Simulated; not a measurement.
**AlO (oxoaluminum) at U-revPBE/3-21G**

What is the electronic atomisation energy of AlO (oxoaluminum) at U-revPBE/3-21G? 

Program for the calculation: unnamed code.

74 further runs of the same task are left out: 3 that didn't finish, 71 set aside as unsound or not needed.

## (1) Starting point

The species is AlO (2 atoms), meant as a doublet with charge 0. As SMILES, `[O]=[Al]`. Geometry: a GFN2-xTB relaxation, a rough one for these elements and not checked as a minimum.

Bond lengths: O1–Al2 1.570 Å.

## (2) The energy at U-revPBE/3-21G

Contents of job.yaml:

```yaml
crystal:
  periodic: [false, false, false]
  atoms:
    - {symbol: O, position_ang: [0.000000, 0.000000, 0.000000]}
    - {symbol: Al, position_ang: [0.000000, 0.000000, 1.570050]}
basis:
  gaussian:
    orbitals: 3-21G.json
hamiltonian:
  xc: {name: revPBE}
accuracy: high
magnetization:
  spin_polarized: true
  initial_magnetization: 1
```

The basis set 3-21G is read from a file made from the Basis Set Exchange's data (not shown).

Command:

```bash
$ dft run job.yaml --threads 1 --pin off --max-ram 2610MiB --events-out events.jsonl --progress --plain --runs-dir runs
```

The log of the run:

```text
Warning: RAYON_NUM_THREADS=1 ignored (pool sized by the plan → 1); use --threads N
Functional definition: revPBE
  name "revPBE"
  parameter kappa = 1.245
  parameter beta = 0.06672455060314922
  exchange = pbe_x(kappa = kappa, mu = beta*pi^2/3)
  correlation = pbe_c(beta = beta)
411 factors; integrals over basis functions are off by at most 4.9e-9 eV
mean field evaluation 1: about -8580.6871 eV, gradient 5.1e1 eV
mean field evaluation 2: about -8385.1583 eV, gradient 1.3e2 eV
mean field evaluation 4: about -8589.5905 eV, gradient 2.4e1 eV
mean field evaluation 8: about -8590.3901 eV, gradient 2.2e1 eV
mean field evaluation 16: about -8592.6050 eV, gradient 2.0e-3 eV
mean field evaluation 32: about -8591.0675 eV, gradient 1.5e-3 eV
mean field -8592.60501300 eV, -315.7724099508 hartree, gradient 4.5e-8 eV, S^2 0.753036; 3 other end points of the search recorded, 0 dependent functions left out
reference -8592.60501596 eV, -315.7724100598 hartree; 11, 10 occupied and 11, 12 virtual orbitals, 411 factors
Total energy: -8592.60501596 eV, -315.7724100598 hartree
```

Run time: 0.62 s. Hardware: 1 thread of AMD EPYC 9R45 (Zen 5), shared host.

## (3) The Al atom, same level

Contents of in.yaml:

```yaml
crystal:
  periodic: [false, false, false]
  atoms:
    - {symbol: Al, position_ang: [0.000000, 0.000000, 0.000000]}
basis:
  gaussian: {orbitals: 3-21G.json}
magnetization: {spin_polarized: true, initial_magnetization: 1}
hamiltonian: {xc: {name: revPBE}}
accuracy: high
```

The basis set 3-21G is read from a file made from the Basis Set Exchange's data (not shown).

Run the same way, it converges to -240.96794 Eh (log not shown).

## (4) The O atom

Contents of job.yaml:

```yaml
crystal:
  periodic: [false, false, false]
  atoms:
    - {symbol: O, position_ang: [0.000000, 0.000000, 0.000000]}
basis:
  gaussian:
    orbitals: 3-21G.json
magnetization:
  spin_polarized: true
  initial_magnetization: 2
hamiltonian:
  xc: {name: revPBE}
accuracy: high
```

The basis set 3-21G is read from a file made from the Basis Set Exchange's data (not shown).

Run the same way, it converges to -74.63131 Eh (log not shown).

## (5) Summary of results

At U-revPBE/3-21G:

| quantity | value |
| --- | --- |
| molecule: total energy | -315.77241 Eh |
| molecule: ⟨S²⟩ | 0.753 |
| Al atom: total energy | -240.96794 Eh |
| Al atom: ⟨S²⟩ | 0.750 |
| O atom: total energy | -74.63131 Eh |
| O atom: ⟨S²⟩ | 2.000 |
| electronic atomisation energy | 4.712 eV |

What this shows: Taking the molecule apart into free atoms costs 4.71 eV (455 kJ/mol), before zero-point energy and without spin-orbit coupling. The basis has no polarisation functions, which makes bonds too weak.
